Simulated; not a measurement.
# SnO2: a trial structure relaxed, part 3 of 3

Where does this trial cell of SnO2 go when cell and atoms are let free?

DFT PBE, scalar-relativistic, plane waves, PAW. Earlier steps stand in the parts before.

**4. Relaxation on the finer mesh**

The end of the coarse run is made exact in the group found at a tolerance of 0.06 Å and reduced to its primitive cell.

The input, input.yaml:

```yaml
crystal:
  lattice:
    - [6.2945335706, 0.0, 0.0]
    - [-3.1472667853, 5.4512259771, 0.0]
    - [0.0, 0.0, 10.2800880289]
  atoms:
    - { symbol: Sn, position: [0.3333333333, 0.6666666667, 0.9374818015] }
    - { symbol: Sn, position: [0.6666666667, 0.3333333333, 0.4374818015] }
    - { symbol: Sn, position: [0.6666666667, 0.3333333333, 0.0625181985] }
    - { symbol: Sn, position: [0.3333333333, 0.6666666667, 0.5625181985] }
    - { symbol: O, position: [0.0, 0.5, 0.0] }
    - { symbol: O, position: [0.5, 0.5, 0.0] }
    - { symbol: O, position: [0.5, 0.0, 0.0] }
    - { symbol: O, position: [0.3333333333, 0.6666666667, 0.75] }
    - { symbol: O, position: [0.6666666667, 0.3333333333, 0.25] }
    - { symbol: O, position: [0.5, 0.0, 0.5] }
    - { symbol: O, position: [0.5, 0.5, 0.5] }
    - { symbol: O, position: [0.0, 0.5, 0.5] }
basis:
  ecutwfc: 420
kpoints:
  mp_grid: { grid: [6, 6, 4] }
hamiltonian:
  xc: pbe
scf:
  occupations: { method: gaussian, width: 0.02 }
output:
  forces: true
  stress: true
  eigenvalues: true
relax:
  adjacent_minimum: "off"
  f_tol: 0.01
  max_steps: 80
  cell: { stress_tol: 0.05 }
```

The run is started by

```console
$ dft run input.yaml --threads 1 --pin off --max-ram 2560MiB --backend cpu --events-out ev --progress --plain --runs-dir out
```

Log:

```text
Warning: RAYON_NUM_THREADS=1 ignored (pool sized by the plan → 1); use --threads N
Engine: dft, aarch64-unknown-linux-gnu
Pseudopotentials: kind: paw
Pseudopotential: Sn, paw, valence charge 14, recommended cutoff 420 eV (normal), Sn.paw
Pseudopotential: O, paw, valence charge 6, recommended cutoff 420 eV (normal), O.paw
Functional definition: PBE
  parameter kappa = 0.804
  parameter beta = 0.06672455060314922
  exchange = pbe_x(kappa = kappa, mu = beta*pi^2/3)
  correlation = pbe_c(beta = beta)
Crystal: 12 atoms, lattice volume = 352.740 Å³
Basis set: ecut = 420 eV, 6827 PW (Γ), exchange–correlation on 90×90×144 points (8 copies of the dense FFT grid, shifted against one another)
Bands: 64, of which v1, the nominal top of the filled ones, is band 52 counted from 1 (51 counted from 0)
Symmetry: 24 space group operations
Space group: P63/mmc (ITA 194), of the structure as read, at distance tolerance 7.1e-5 Å
k-points: 21 of 144
Non-local potential: Sn, projectors of the file, l = 0: 2, l = 1: 2, l = 2: 2, l = 3: 2
Non-local potential: O, projectors of the file, l = 0: 2, l = 1: 2, l = 2: 1
PAW form: soft (Blöchl's): semilocal exchange-correlation on the pseudo side does not see the compensation charge
PAW one-centre angular grid: Sn, 590 points (default); XC on 64 Gauss nodes
PAW one-centre angular grid: O, 110 points (default); XC on 64 Gauss nodes
Initial density: superposition of atomic densities (neutral atoms: chi_scale 0, normalization atom), corrected by the library's trained network
Initial wavefunctions: pseudopotential atomic-orbital guess
Functional: x = pbe(κ = 0.804, μ = 0.2195149727645171), c = pbe(β = 0.06672455060314922)
SCF iter   1: F=—  HF=-28630.777051 eV  |F-HF|=—  |Δ(HF+E_count)|=         —  Δρ=1.72e-3  dr2=6.45e-3  ethr=1.77e-3  ⟨swp⟩=7.0  Hψ=5670  notcnv=0  defer=29
preconditioner: auto → Resta (q_TF=auto, 2.226 Å⁻¹)  ε∞=2.3  [insulator: Δε(μ)=1.447 eV  Ē_g=17.817 eV  σ=0.020 eV  W_gap=1.00  n_scr=66 (ndim 8)  ℏωp=20.2 eV  f_vac=0.460  D(μ)=0.00/eV (n_scr^D=0)  ε∞_Penn≈2.3  vacuum switching on, ρ_ref=2.3e-2 e/Å³]
SCF iter   2: F=—  HF=-28630.785129 eV  |F-HF|=—  |Δ(HF+E_count)|=   8.08e-3  Δρ=7.98e-4  dr2=1.62e-3  ethr=6.20e-6  ⟨swp⟩=3.1  Hψ=3016  notcnv=0  defer=150
SCF iter   3: F=—  HF=-28630.785650 eV  |F-HF|=—  |Δ(HF+E_count)|=   5.21e-4  Δρ=5.38e-4  dr2=7.67e-4  ethr=1.56e-6  ⟨swp⟩=2.4  Hψ=1993  notcnv=0  defer=150
SCF iter   4: F=—  HF=-28630.785440 eV  |F-HF|=—  |Δ(HF+E_count)|=   2.10e-4  Δρ=8.45e-5  dr2=8.72e-6  ethr=7.38e-7  ⟨swp⟩=2.0  Hψ=1784  notcnv=0  defer=150
SCF iter   5: F=—  HF=-28630.784966 eV  |F-HF|=—  |Δ(HF+E_count)|=   4.74e-4  Δρ=4.05e-5  dr2=1.95e-6  ethr=8.39e-9  ⟨swp⟩=2.0  Hψ=2305  notcnv=0  defer=150
SCF iter   6: F=—  HF=-28630.784967 eV  |F-HF|=—  |Δ(HF+E_count)|=   1.14e-6  Δρ=2.29e-5  dr2=1.61e-6  ethr=1.87e-9  ⟨swp⟩=2.0  Hψ=2286  notcnv=0  defer=150
SCF iter   7: F=—  HF=-28630.784967 eV  |F-HF|=—  |Δ(HF+E_count)|=   2.53e-7  Δρ=7.13e-6  dr2=1.49e-7  ethr=1.55e-9  ⟨swp⟩=2.1  Hψ=1831  notcnv=0  defer=150
SCF iter   8: F=-28630.784967 eV  HF=-28630.784967 eV  |F-HF|=8.22e-9  |Δ(HF+E_count)|=   2.52e-8  Δρ=2.61e-6  dr2=1.37e-8  ethr=9.62e-11  ⟨swp⟩=13.7  Hψ=6271  notcnv=0
SCF 1 converged in 8 iterations: F = -28630.784967 eV  dr2 = 1.37e-8
relax step   1: F+E_penalty+E_count = -28630.78496678 eV  Δ(F+E_penalty+E_count) = +0.000e0 eV  max|allowed force component| = 1.129e-2 eV/Å  Δτ_max = 0.0000 Å  P = +0.207 GPa  Ω = 352.740 Å³  (8 SCF iters, dr2 threshold 1.00e-7 eV, accepted)
Crystal: 12 atoms, lattice volume = 353.562 Å³
Basis set: ecut = 420 eV, 6887 PW (Γ), exchange–correlation on 90×90×144 points (8 copies of the dense FFT grid, shifted against one another)
Initial density: handed on by an earlier stage of this run
Initial wavefunctions: those handed on with the density
iter 1 solved again at ethr=3.97e-7 eV; its pass at ethr=3.10e-3 eV (dr2=4.13e-4 eV) is discarded
SCF iter   1: F=—  HF=-28630.784346 eV  |F-HF|=—  |Δ(HF+E_count)|=         —  Δρ=3.14e-4  dr2=3.49e-4  ethr=3.97e-7  ⟨swp⟩=2.2  Hψ=5129  notcnv=0
preconditioner: auto → Resta (q_TF=auto, 2.225 Å⁻¹)  ε∞=2.3  [insulator: Δε(μ)=1.415 eV  Ē_g=17.788 eV  σ=0.020 eV  W_gap=1.00  n_scr=66 (ndim 8)  ℏωp=20.1 eV  f_vac=0.463  D(μ)=0.00/eV (n_scr^D=0)  ε∞_Penn≈2.3  vacuum switching on, ρ_ref=2.3e-2 e/Å³]
SCF iter   2: F=—  HF=-28630.784246 eV  |F-HF|=—  |Δ(HF+E_count)|=   1.00e-4  Δρ=1.26e-4  dr2=3.83e-5  ethr=3.36e-7  ⟨swp⟩=2.0  Hψ=1838  notcnv=0
SCF iter   3: F=—  HF=-28630.783749 eV  |F-HF|=—  |Δ(HF+E_count)|=   4.97e-4  Δρ=4.52e-5  dr2=9.09e-6  ethr=3.69e-8  ⟨swp⟩=2.0  Hψ=2407  notcnv=0
SCF iter   4: F=—  HF=-28630.783747 eV  |F-HF|=—  |Δ(HF+E_count)|=   1.91e-6  Δρ=1.81e-5  dr2=1.42e-6  ethr=8.74e-9  ⟨swp⟩=2.7  Hψ=2073  notcnv=0
SCF iter   5: F=-28630.783747 eV  HF=-28630.783747 eV  |F-HF|=1.01e-9  |Δ(HF+E_count)|=   3.54e-7  Δρ=3.61e-6  dr2=4.93e-8  ethr=1.18e-10  ⟨swp⟩=8.8  Hψ=7913  notcnv=0
SCF 2 converged in 5 iterations: F = -28630.783747 eV  dr2 = 4.93e-8
relax step   2: F+E_penalty+E_count = -28630.78374674 eV  Δ(F+E_penalty+E_count) = +1.220e-3 eV  max|allowed force component| = 1.867e-3 eV/Å  Δτ_max = 0.0004 Å  P = +0.021 GPa  Ω = 353.562 Å³  energy of the carried Pulay correction = -1.814e-3 eV  (5 SCF iters, dr2 threshold 1.23e-7 eV, accepted)
Initial wavefunctions: pseudopotential atomic-orbital guess (no wavefunctions were taken with the density)
iter 1 solved again at ethr=2.08e-7 eV; its pass at ethr=3.10e-3 eV (dr2=2.16e-4 eV) is discarded
SCF iter   1: F=—  HF=-28630.785267 eV  |F-HF|=—  |Δ(HF+E_count)|=         —  Δρ=5.65e-5  dr2=6.65e-7  ethr=2.08e-7  ⟨swp⟩=4.5  Hψ=10323  notcnv=0
preconditioner: auto → Resta (q_TF=auto, 2.225 Å⁻¹)  ε∞=2.3  [insulator: Δε(μ)=1.417 eV  Ē_g=17.787 eV  σ=0.020 eV  W_gap=1.00  n_scr=66 (ndim 8)  ℏωp=20.1 eV  f_vac=0.462  D(μ)=0.00/eV (n_scr^D=0)  ε∞_Penn≈2.3  vacuum switching on, ρ_ref=2.3e-2 e/Å³]
SCF iter   2: F=—  HF=-28630.785338 eV  |F-HF|=—  |Δ(HF+E_count)|=   7.15e-5  Δρ=2.82e-5  dr2=1.12e-7  ethr=6.39e-10  ⟨swp⟩=3.2  Hψ=3119  notcnv=0
SCF iter   3: F=—  HF=-28630.785532 eV  |F-HF|=—  |Δ(HF+E_count)|=   1.94e-4  Δρ=1.21e-5  dr2=2.46e-8  ethr=1.07e-10  ⟨swp⟩=4.0  Hψ=3158  notcnv=0
SCF iter   4: F=—  HF=-28630.785590 eV  |F-HF|=—  |Δ(HF+E_count)|=   5.84e-5  Δρ=3.35e-6  dr2=5.46e-9  ethr=2.37e-11  ⟨swp⟩=3.1  Hψ=2559  notcnv=0
SCF iter   5: F=—  HF=-28630.785596 eV  |F-HF|=—  |Δ(HF+E_count)|=   5.43e-6  Δρ=5.41e-7  dr2=4.95e-10  ethr=5.25e-12  ⟨swp⟩=3.0  Hψ=2182  notcnv=0
SCF iter   6: F=-28630.785596 eV  HF=-28630.785596 eV  |F-HF|=1.53e-10  |Δ(HF+E_count)|=   5.10e-8  Δρ=1.11e-7  dr2=1.68e-11  ethr=1.00e-12  ⟨swp⟩=7.8  Hψ=5756  notcnv=0
SCF 3 converged in 6 iterations: F = -28630.785596 eV  dr2 = 1.68e-11
relax step   3: F+E_penalty+E_count = -28630.78559594 eV  Δ(F+E_penalty+E_count) = -1.849e-3 eV  max|allowed force component| = 1.795e-3 eV/Å  Δτ_max = 0.0000 Å  P = +0.029 GPa  Ω = 353.562 Å³  stress off target by 2.99e-2 GPa  SCF on the basis re-selected at this cell (its energy is not comparable with the rows above)  (6 SCF iters)
basis re-selected at this cell: Δ(F+E_penalty+E_count) = -1.849e-3 eV, ΔP = +0.007 GPa vs the last step (what re-selecting the basis moved, of the pressure what is left beyond the Pulay correction that the steps carried, after the strain that the cell walked since its last selection, with what the two solves' SCF thresholds leave and, on support functions, any second-order correction that the steps lacked; it is no measure of the basis error at this ecutwfc). This SCF's stress stands 2.99e-2 GPa from its target on what of the cell is left free (relax.cell.stress_tol is 5.00e-2 GPa) and its largest allowed force component is 1.80e-3 eV/Å (relax.f_tol is 1.00e-2 eV/Å): within both
SCF converged after 6 iterations
Free energy (F): -28630.785596 eV
Harris-Foulkes:  -28630.785596 eV  (|F-HF|=1.53e-10)
Internal energy: -28630.785596 eV  (E = F + TS)
E sigma→0 (E₀):  -28630.785596 eV
Fermi energy:    -0.062689 eV
--- Per-component energies (eV) ---
  E_band       = -1212.447459
  E_kinetic    = 2145.675796
  E_local      = -13587.724684  (includes V_loc(G=0)·N_el)
  E_nonlocal   = 270.341864
  E_hartree    = 6426.401601
  E_xc         = -2098.676908
  E_vxc        = -1112.091961  (∫ρ·V_xc dr)
  E_paw        = -17859.197073  (= ΣΔE_a)
  E_vpaw       = -1781.471398  (= ΣTr[D̂ρ^β])
  E_aug_tail   = 0.019773  (compensation charges beyond the density's cutoff)
  E_ewald      = -3927.625965
  E_smearing   = -0.000000  (= −TS)
  E_closure    = 0.000000  (closes the sum)
  Σ components = -28630.785596   (vs F -28630.785596, Δ=0.00e0)
--- Forces (eV/Å), atoms counted from 1 ---
  atom   1  Sn     0.00000000     0.00000000     0.00179541
  atom   2  Sn    -0.00000000    -0.00000000     0.00179541
  atom   3  Sn    -0.00000000    -0.00000000    -0.00179541
  atom   4  Sn     0.00000000     0.00000000    -0.00179541
  atom   5  O      0.00000000     0.00000000     0.00000000
  atom   6  O      0.00000000    -0.00000000    -0.00000000
  atom   7  O      0.00000000    -0.00000000    -0.00000000
  atom   8  O     -0.00000000     0.00000000     0.00000000
  atom   9  O      0.00000000    -0.00000000     0.00000000
  atom  10  O      0.00000000     0.00000000     0.00000000
  atom  11  O      0.00000000     0.00000000     0.00000000
  atom  12  O      0.00000000     0.00000000    -0.00000000
  max |Σ_I F_I| component: 1.39e-17 eV/Å
--- Stress (GPa, compression-positive) ---
        0.028080       0.000000       0.000000
       -0.000000       0.028080       0.000000
        0.000000       0.000000       0.029898
  P = ⅓ Tr σ = 0.0287 GPa (0.287 kbar)
--- Band table (eV; the first three rows and the last of 21) ---
  k-point 0: bands = ["-21.0504", "-21.0504", "-21.0467", "-21.0467", "-21.0467", "-20.9527", "-20.6881", "-20.5290", "-20.5290", "-20.5285", "-20.5238", "-20.5238", "-20.2956", "-20.2956", "-20.2838", "-20.2838", "-20.2619", "-20.2619", "-20.2504", "-20.2504", "-17.8582", "-17.3801", "-16.3973", "-15.8072", "-15.8072", "-15.8007", "-15.7995", "-15.7995", "-8.7432", "-7.7230", "-5.4011", "-4.3246", "-4.3246", "-4.3206", "-4.1216", "-4.1216", "-2.0979", "-1.4767", "-1.4767", "-1.4371", "-1.4371", "-1.3217", "-1.3217", "-1.1737", "-1.1737", "-1.1616", "-0.9535", "-0.9535", "-0.7786", "-0.7786", "-0.7728", "-0.7714", "0.6459", "2.3811", "5.1944", "5.8466", "6.5907", "6.7509", "6.7509", "6.9733", "7.3197", "7.3197", "7.3504", "7.5436"]
  k-point 1: bands = ["-21.0498", "-21.0498", "-21.0472", "-21.0472", "-21.0364", "-20.9720", "-20.6598", "-20.5489", "-20.5282", "-20.5282", "-20.5246", "-20.5246", "-20.2943", "-20.2943", "-20.2863", "-20.2863", "-20.2595", "-20.2595", "-20.2516", "-20.2516", "-17.8040", "-17.4761", "-16.2848", "-15.8732", "-15.8061", "-15.8061", "-15.8007", "-15.8007", "-8.6232", "-7.9190", "-5.1891", "-4.4405", "-4.2974", "-4.2974", "-4.1541", "-4.1541", "-2.0173", "-1.4573", "-1.4573", "-1.4360", "-1.4360", "-1.3963", "-1.3005", "-1.3005", "-1.1891", "-1.1891", "-0.9398", "-0.9398", "-0.8164", "-0.8164", "-0.7728", "-0.7719", "0.9673", "2.1436", "5.3910", "5.9259", "6.3994", "6.7413", "6.8326", "6.8326", "7.2349", "7.2349", "7.5483", "7.7003"]
  k-point 2: bands = ["-21.0485", "-21.0485", "-21.0485", "-21.0485", "-21.0082", "-21.0082", "-20.6009", "-20.6009", "-20.5264", "-20.5264", "-20.5264", "-20.5264", "-20.2908", "-20.2908", "-20.2908", "-20.2908", "-20.2551", "-20.2551", "-20.2551", "-20.2551", "-17.6580", "-17.6580", "-16.0619", "-16.0619", "-15.8034", "-15.8034", "-15.8034", "-15.8034", "-8.3047", "-8.3047", "-4.7732", "-4.7732", "-4.2283", "-4.2283", "-4.2283", "-4.2283", "-1.7701", "-1.7701", "-1.4380", "-1.4380", "-1.4380", "-1.4380", "-1.2396", "-1.2396", "-1.2396", "-1.2396", "-0.8910", "-0.8910", "-0.8910", "-0.8910", "-0.7725", "-0.7725", "1.5867", "1.5867", "5.7994", "5.7994", "6.3845", "6.3845", "7.0321", "7.0321", "7.0321", "7.0321", "7.8380", "7.8380"]
  k-point 20: bands = ["-21.0531", "-21.0531", "-21.0512", "-21.0512", "-20.8951", "-20.8951", "-20.7630", "-20.7630", "-20.5214", "-20.5214", "-20.5193", "-20.5193", "-20.2786", "-20.2786", "-20.2785", "-20.2785", "-20.2672", "-20.2672", "-20.2672", "-20.2672", "-17.1436", "-17.1436", "-16.6541", "-16.6541", "-15.8148", "-15.8148", "-15.8115", "-15.8115", "-7.1993", "-7.1993", "-6.0613", "-6.0613", "-4.0121", "-4.0121", "-3.9282", "-3.9282", "-1.9470", "-1.9470", "-1.8574", "-1.8574", "-1.6293", "-1.6293", "-1.2668", "-1.2668", "-1.2654", "-1.2654", "-1.1481", "-1.1481", "-0.9093", "-0.9093", "-0.9086", "-0.9086", "3.1897", "3.1897", "4.6427", "4.6427", "6.3930", "6.3930", "7.5470", "7.5470", "7.6152", "7.6152", "7.9673", "7.9673"]
--- Relaxed structure (2 steps of the walk, 2 accepted, 1 SCFs on fresh bases) ---
  F+E_penalty+E_count = -28630.78559594 eV   max|allowed force component| = 1.795e-3 eV/Å   (the final SCF, on the basis selected at the relaxed cell)
  cell:  # Å, volume = 353.5617 Å³
    - [6.299761504553008, 0.0, 0.0]
    - [-3.149880752276504, 5.455753500726182, 0.0]
    - [0.0, 0.0, 10.286944143151699]
  atoms:
    - { symbol: Sn, position: [0.3333333333333333, 0.6666666666666666, 0.9375251164001536] }
    - { symbol: Sn, position: [0.6666666666666665, 0.3333333333333333, 0.4375251164001537] }
    - { symbol: Sn, position: [0.6666666666666665, 0.3333333333333333, 0.06247488359984638] }
    - { symbol: Sn, position: [0.3333333333333333, 0.6666666666666666, 0.5624748835998463] }
    - { symbol: O, position: [0.0, 0.5, 0.0] }
    - { symbol: O, position: [0.5, 0.5, 0.0] }
    - { symbol: O, position: [0.5, -4.600288618167276e-36, 0.0] }
    - { symbol: O, position: [0.3333333333333333, 0.6666666666666666, 0.75] }
    - { symbol: O, position: [0.6666666666666665, 0.3333333333333333, 0.25] }
    - { symbol: O, position: [0.5, -9.20057723633455e-37, 0.5] }
    - { symbol: O, position: [0.5, 0.5, 0.5] }
    - { symbol: O, position: [0.0, 0.5, 0.5] }
```

It took 1.9 min on 1 thread of Arm Neoverse V1, shared host; peak memory 0.73 GiB.

Relaxation path:

| step | E - E(step 1) (eV/cell) | largest force component (eV/Å) | pressure (GPa) | volume (Å³) |
| --- | --- | --- | --- | --- |
| 1 | 0.0000 | 0.0113 | 0.21 | 352.74 |
| 2 | 0.0012 | 0.0019 | 0.02 | 353.56 |
| 3 | -0.0006 | 0.0018 | 0.03 | 353.56 |

Step 1 is the start. Step 3 repeats the geometry before it on a plane-wave basis chosen anew for that cell, so its energy need not be comparable with the rows above.

|  | before | after | change |
| --- | --- | --- | --- |
| a (Å) | 6.295 | 6.300 | +0.1 % |
| b (Å) | 6.295 | 6.300 | +0.1 % |
| c (Å) | 10.280 | 10.287 | +0.1 % |
| volume (Å³/atom) | 29.39 | 29.46 | +0.2 % |
| shortest distance (Å) | 1.927 | 1.929 | +0.1 % |
| space group (0.01 Å) | P6_3/mmc | P6_3/mmc | same |

Forces and stress were held to the start's 24 operations: a distortion of lower symmetry was not tested.

**5. What came out**

This closing draws on all 3 parts. Changes of volume or cell count from the first structure of part 1.

```
                                                                       quantity                                                                        value
                                         symmetry at the end (tolerance 0.02 Å)                                               space group P6_3/mmc (No. 194)
                                                              conventional cell  a = 6.300 Å, b = 6.300 Å, c = 10.287 Å, α = 90.00°, β = 90.00°, γ = 120.00°
                                                                         volume                                                                29.46 Å³/atom
energy over the elements (uncorrected; H, N, O, F and Cl as molecules), grey Sn                                                                -1.18 eV/atom
                                                                gap on the mesh                                                                      1.42 eV
```

**Reading.** The symmetry goes from space group P-3m1 (No. 164) to space group P6_3/mmc (No. 194), and the volume per atom grows by 8.0 % from the first guess. A negative formation energy is needed for stability but isn't enough; other structures and compounds were not set against it here. No finished test with a distortion of lower symmetry is shown, so the end may be a saddle point. Where forces pass 15 eV/Å atoms stand far too close, the PAW spheres overlap strongly and those numbers are rough.
